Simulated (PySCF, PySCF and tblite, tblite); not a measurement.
# C₃H₁₀BN: a path driven as rotation about a bond, and NMR exchange

Aim: the barrier and rate of rotation about a bond in C₃H₁₀BN (`CNB(C)C`), and what it does to NMR lines.

Computed with tblite 0.8.0 (tight binding) and PySCF 2.14.0 (DFT, with response routines of our own); each step states its level. Atoms count from 0 throughout.

### 1 The starting structure

15 atoms, charge 0, multiplicity 1; geometry from: force field or distance geometry start.

Bonds of the start (Å): B2–C3 1.59, B2–C4 1.60, C0–H5 1.10, C0–H6 1.12, C0–H7 1.10, C0–N1 1.47, C3–H10 1.12, C3–H11 1.11, C3–H9 1.10, C4–H12 1.11, C4–H13 1.10, C4–H14 1.11, N1–B2 1.51, N1–H8 1.05.

### 2 GFN2-xTB relaxation, start minimum

The job: settings as JSON, then the geometry in Å.

```
{"job": {"xc": "GFN2-xTB", "basis": "xTB", "kind": "relax"}, "charge": 0, "multiplicity": 1}
C      1.984400    -0.142800     0.305200
N      0.715300    -0.158700     1.046200
B     -0.467500    -0.057900     0.110000
C     -1.470900    -1.279000    -0.041500
C     -0.771200     1.293100    -0.683300
H      2.818700    -0.254500     1.011000
H      2.106300     0.825800    -0.240300
H      2.024300    -0.983000    -0.408800
H      0.704200     0.663100     1.693800
H     -2.294400    -1.043300    -0.735200
H     -1.905800    -1.527400     0.958500
H     -0.915800    -2.170400    -0.410600
H     -0.021200     2.068900    -0.425600
H     -1.773400     1.671200    -0.422000
H     -0.737400     1.103000    -1.779300
```

Started as:

```console
$ OMP_NUM_THREADS=1 python ens_run.py task.json out
```

The driver reads the study from task.json and runs its stages one after another.

What it wrote:

```text
step      E/eV     max force
  0    -425.92341    1.073
  1    -425.99875    0.558
  2    -426.04887    0.393
  3    -426.05702    0.228
  4    -426.06188    0.169
  5    -426.06468    0.202
  6    -426.06933    0.172
  7    -426.07138    0.130
  8    -426.07286    0.108
  9    -426.07421    0.098
 10    -426.07599    0.137
 11    -426.07784    0.127
 12    -426.07956    0.119
 13    -426.08118    0.110
 14    -426.08309    0.111
 15    -426.08534    0.146
 16    -426.08750    0.127
 17    -426.08927    0.107
 18    -426.09088    0.102
 19    -426.09284    0.128
 20    -426.09574    0.160
 21    -426.10064    0.199
 22    -426.11127    0.303
 23    -426.12417    0.808
 24    -426.15497    0.564
 25    -426.23852    0.860
 26    -426.32448    1.150
 27    -426.46725    1.559
 28    -426.57541    0.970
 29    -426.67391    0.788
 30    -426.70241    0.899
 31    -426.73616    1.318
 32    -426.81235    0.726
 33    -426.86724    0.507
 34    -426.92071    0.517
 35    -426.94335    0.421
 36    -426.97060    0.489
 37    -426.99160    0.364
 38    -427.00586    0.335
 39    -427.01804    0.303
 40    -427.02875    0.266
 41    -427.04071    0.317
 42    -427.05037    0.318
 43    -427.05832    0.244
 44    -427.06502    0.187
 45    -427.07174    0.251
 46    -427.07866    0.265
 47    -427.08499    0.199
 48    -427.08961    0.133
 49    -427.09244    0.123
 50    -427.09433    0.101
 51    -427.09604    0.095
 52    -427.09827    0.107
 53    -427.10010    0.126
 54    -427.10181    0.102
 55    -427.10297    0.091
 56    -427.10390    0.080
 57    -427.10477    0.079
 58    -427.10554    0.071
 59    -427.10607    0.044
 60    -427.10639    0.037
 61    -427.10662    0.032
 62    -427.10682    0.031
 63    -427.10703    0.033
 64    -427.10720    0.035
 65    -427.10735    0.033
 66    -427.10752    0.032
 67    -427.10779    0.044
 68    -427.10816    0.051
 69    -427.10858    0.056
 70    -427.10892    0.054
 71    -427.10920    0.048
 72    -427.10943    0.039
 73    -427.10963    0.035
 74    -427.10977    0.033
 75    -427.10989    0.029
 76    -427.11002    0.030
 77    -427.11023    0.039
 78    -427.11052    0.044
 79    -427.11085    0.051
 80    -427.11124    0.053
 81    -427.11180    0.064
 82    -427.11273    0.087
 83    -427.11395    0.102
 84    -427.11504    0.084
 85    -427.11582    0.109
 86    -427.11624    0.080
 87    -427.11691    0.045
 88    -427.11762    0.061
 89    -427.11818    0.074
 90    -427.11873    0.069
 91    -427.11925    0.067
 92    -427.11985    0.045
 93    -427.12031    0.046
 94    -427.12047    0.066
 95    -427.12078    0.049
 96    -427.12103    0.048
 97    -427.12149    0.046
 98    -427.12184    0.043
 99    -427.12232    0.037
100    -427.12267    0.023
101    -427.12275    0.033
102    -427.12284    0.027
103    -427.12288    0.020
104    -427.12293    0.013
105    -427.12299    0.014
106    -427.12303    0.015
107    -427.12307    0.017
108    -427.12312    0.020
109    -427.12317    0.021
110    -427.12322    0.023
111    -427.12330    0.021
112    -427.12339    0.027
113    -427.12351    0.030
114    -427.12366    0.031
115    -427.12384    0.039
116    -427.12403    0.040
117    -427.12423    0.034
118    -427.12441    0.028
119    -427.12459    0.031
120    -427.12482    0.044
121    -427.12511    0.054
122    -427.12530    0.079
123    -427.12567    0.051
124    -427.12600    0.049
125    -427.12653    0.049
126    -427.12682    0.054
127    -427.12724    0.043
128    -427.12754    0.054
129    -427.12791    0.038
130    -427.12806    0.077
131    -427.12832    0.030
132    -427.12843    0.018
133    -427.12852    0.021
134    -427.12855    0.011
135    -427.12857    0.008
136    -427.12858    0.008
137    -427.12859    0.008
138    -427.12860    0.007
139    -427.12860    0.005
140    -427.12861    0.004
141    -427.12861    0.005
142    -427.12861    0.006
143    -427.12862    0.004
144    -427.12862    0.003
145    -427.12862    0.003
146    -427.12862    0.004
147    -427.12862    0.004
148    -427.12862    0.003
149    -427.12862    0.004
150    -427.12863    0.006
151    -427.12863    0.007
152    -427.12864    0.008
153    -427.12865    0.008
154    -427.12866    0.008
155    -427.12867    0.009
156    -427.12868    0.011
157    -427.12870    0.013
158    -427.12871    0.013
159    -427.12873    0.009
160    -427.12874    0.010
161    -427.12876    0.012
162    -427.12878    0.011
163    -427.12879    0.006
164    -427.12880    0.005
165    -427.12880    0.006
166    -427.12881    0.007
167    -427.12881    0.007
168    -427.12881    0.004
169    -427.12882    0.004
170    -427.12882    0.003
171    -427.12882    0.002
```

Run time: 0.5 s. Hardware: 1 thread of Arm Neoverse V2, shared host.

The energy fell by 1.205 eV, and the atoms moved 0.94 Å (root mean square).

### 3 Relaxed scan, rotation

The job: settings as JSON, then the geometry in Å.

```
{"job": {"xc": "GFN2-xTB", "basis": "xTB", "coordinate": [["t", [3, 2, 1, 0], 0.25], ["t", [3, 2, 1, 8], 0.25], ["t", [4, 2, 1, 0], 0.25], ["t", [4, 2, 1, 8], 0.25]], "kind": "drive"}, "charge": 0, "multiplicity": 1}
C      1.892808    -0.585827     0.669190
N      0.918580     0.416433     0.303901
B     -0.382123     0.245648    -0.140220
C     -1.002902    -1.210526    -0.311349
C     -1.249670     1.534916    -0.478313
H      2.204835    -0.464812     1.711026
H      2.782148    -0.513950     0.035679
H      1.460071    -1.574952     0.549020
H      1.288939     1.351320     0.404412
H     -2.029812    -1.182162    -0.666118
H     -1.003021    -1.759401     0.629291
H     -0.433740    -1.807249    -1.022702
H     -0.715651     2.470395    -0.321683
H     -2.151592     1.568499     0.130433
H     -1.583284     1.519659    -1.514479
```

What it wrote:

```text
point  coordinate     E/eV
  0    -75.900     -427.07666
  1    -61.800     -426.92699
  2    -47.400     -426.69805
  3    -32.500     -426.41310
  4    -16.500     -426.15447
  5      0.200     -426.07660
  6     16.400     -426.17153
  7     32.500     -426.42870
  8     47.300     -426.72211
  9     61.600     -426.93498
 10     75.800     -427.06193
 11     89.900     -427.09715
```

Wall time 2 s (1 thread of Arm Neoverse V2, shared host).

The highest point is number 5, 23.1 kcal/mol above the first.

### 4 Nudged elastic band, leg 1

Changed since step 3:

```diff
@@ -1,2 +1,2 @@
-{"job": {"xc": "GFN2-xTB", "basis": "xTB", "coordinate": [["t", [3, 2, 1, 0], 0.25], ["t", [3, 2, 1, 8], 0.25], ["t", [4, 2, 1, 0], 0.25], ["t", [4, 2, 1, 8], 0.25]], "kind": "drive"}, "charge": 0, "multiplicity": 1}
+{"job": {"xc": "GFN2-xTB", "basis": "xTB", "kind": "neb"}, "charge": 0, "multiplicity": 1}
 C      1.892808    -0.585827     0.669190
```

What it wrote:

```text
image   E - E0 / eV
  0       0.0000
  1       0.3612
  2       1.0549
  3       0.3344
  4       0.0836
  5       0.0241
  6       0.0000
```

It took 1.9 s on 1 thread of Arm Neoverse V2, shared host.

The highest point is number 2, 24.3 kcal/mol above the first.

### 5 Saddle search, leg 1

The job: settings as JSON, then the geometry in Å.

```
{"job": {"xc": "GFN2-xTB", "basis": "xTB", "kind": "saddle"}, "charge": 0, "multiplicity": 1}
C      2.009477    -0.159262     0.320917
N      0.697292    -0.167196     0.945554
B     -0.496891    -0.006070     0.102288
C     -1.472804    -1.241716    -0.011428
C     -0.800151     1.336399    -0.689170
H      2.759768    -0.459323     1.055154
H      2.302157     0.818574    -0.092906
H      2.015403    -0.884110    -0.492024
H      0.695293     0.502451     1.707480
H     -2.399597    -1.034190    -0.539309
H     -1.720090    -1.623739     0.976967
H     -0.972826    -2.062284    -0.523780
H     -0.263148     2.205872    -0.315507
H     -1.860378     1.577802    -0.717354
H     -0.493506     1.196790    -1.726881
```

What it wrote:

```text
step      E/eV     max force
  0    -426.07387   0.0250
  1    -426.07668   0.1177
  2    -426.07511   0.0284
  3    -426.07654   0.0293
  4    -426.07766   0.0361
  5    -426.07805   0.0623
  6    -426.07867   0.0316
  7    -426.07887   0.0802
  8    -426.07888   0.0149
  9    -426.07908   0.0251
 10    -426.07919   0.0363
 11    -426.07928   0.0094
 12    -426.07929   0.0033
lowest wavenumbers (cm-1): -245.6 39.1 82.7 169.2 176.4 282.2
```

Wall time 2.2 s (1 thread of Arm Neoverse V2, shared host).

Point group C1; 1 imaginary mode, 246i cm⁻¹, carried by H8, C0, N1, C3. Steps downhill from it reached both ends.

### 6 Saddle search, other pyramid

The job: settings as JSON, then the geometry in Å.

```
{"job": {"xc": "GFN2-xTB", "basis": "xTB", "kind": "saddle"}, "charge": 0, "multiplicity": 1}
C      0.462901    -0.435398     2.373758
N      0.697319    -0.204266     0.957348
B     -0.484975    -0.027403     0.098898
C     -1.467760    -1.253240    -0.048075
C     -0.775308     1.330608    -0.669887
H      1.418980    -0.475600     2.897413
H     -0.092804    -1.360662     2.592218
H     -0.110945     0.402338     2.768890
H      1.300134    -0.938014     0.600270
H     -2.300274    -1.081725    -0.725159
H     -1.875031    -1.524017     0.924677
H     -0.925602    -2.132938    -0.390310
H     -0.094424     2.141609    -0.419376
H     -1.790719     1.676537    -0.483957
H     -0.707530     1.167238    -1.745125
```

What it wrote:

```text
step      E/eV     max force
  0    -426.04244   0.2446
  1    -426.06041   0.1477
  2    -426.06457   0.1668
  3    -426.06264   0.3781
  4    -426.06593   0.0630
  5    -426.06689   0.0477
  6    -426.06811   0.1008
  7    -426.06767   0.0119
  8    -426.06830   0.0486
  9    -426.06796   0.0120
 10    -426.06847   0.0219
 11    -426.06888   0.0119
 12    -426.06945   0.0323
 13    -426.06912   0.0081
 14    -426.06944   0.0127
 15    -426.06975   0.0161
 16    -426.07010   0.0118
 17    -426.07054   0.0224
 18    -426.07099   0.0287
 19    -426.07148   0.0278
 20    -426.07226   0.0392
 21    -426.07291   0.0341
 22    -426.07376   0.0786
 23    -426.07328   0.0207
 24    -426.07369   0.0323
 25    -426.07419   0.0335
 26    -426.07464   0.0274
 27    -426.07532   0.0490
 28    -426.07602   0.0438
 29    -426.07629   0.1291
 30    -426.07647   0.0242
 31    -426.07687   0.0194
 32    -426.07735   0.0522
 33    -426.07712   0.0058
 34    -426.07737   0.0199
 35    -426.07722   0.0033
lowest wavenumbers (cm-1): -247.3 49.5 95.5 167.5 179.2 285.2
```

It took 3.5 s on 1 thread of Arm Neoverse V2, shared host.

Point group C1; 1 imaginary mode, 247i cm⁻¹, carried by H8, C0, N1, C4. Steps downhill from it reached both ends.

(Part 1 of 2 ends here.)
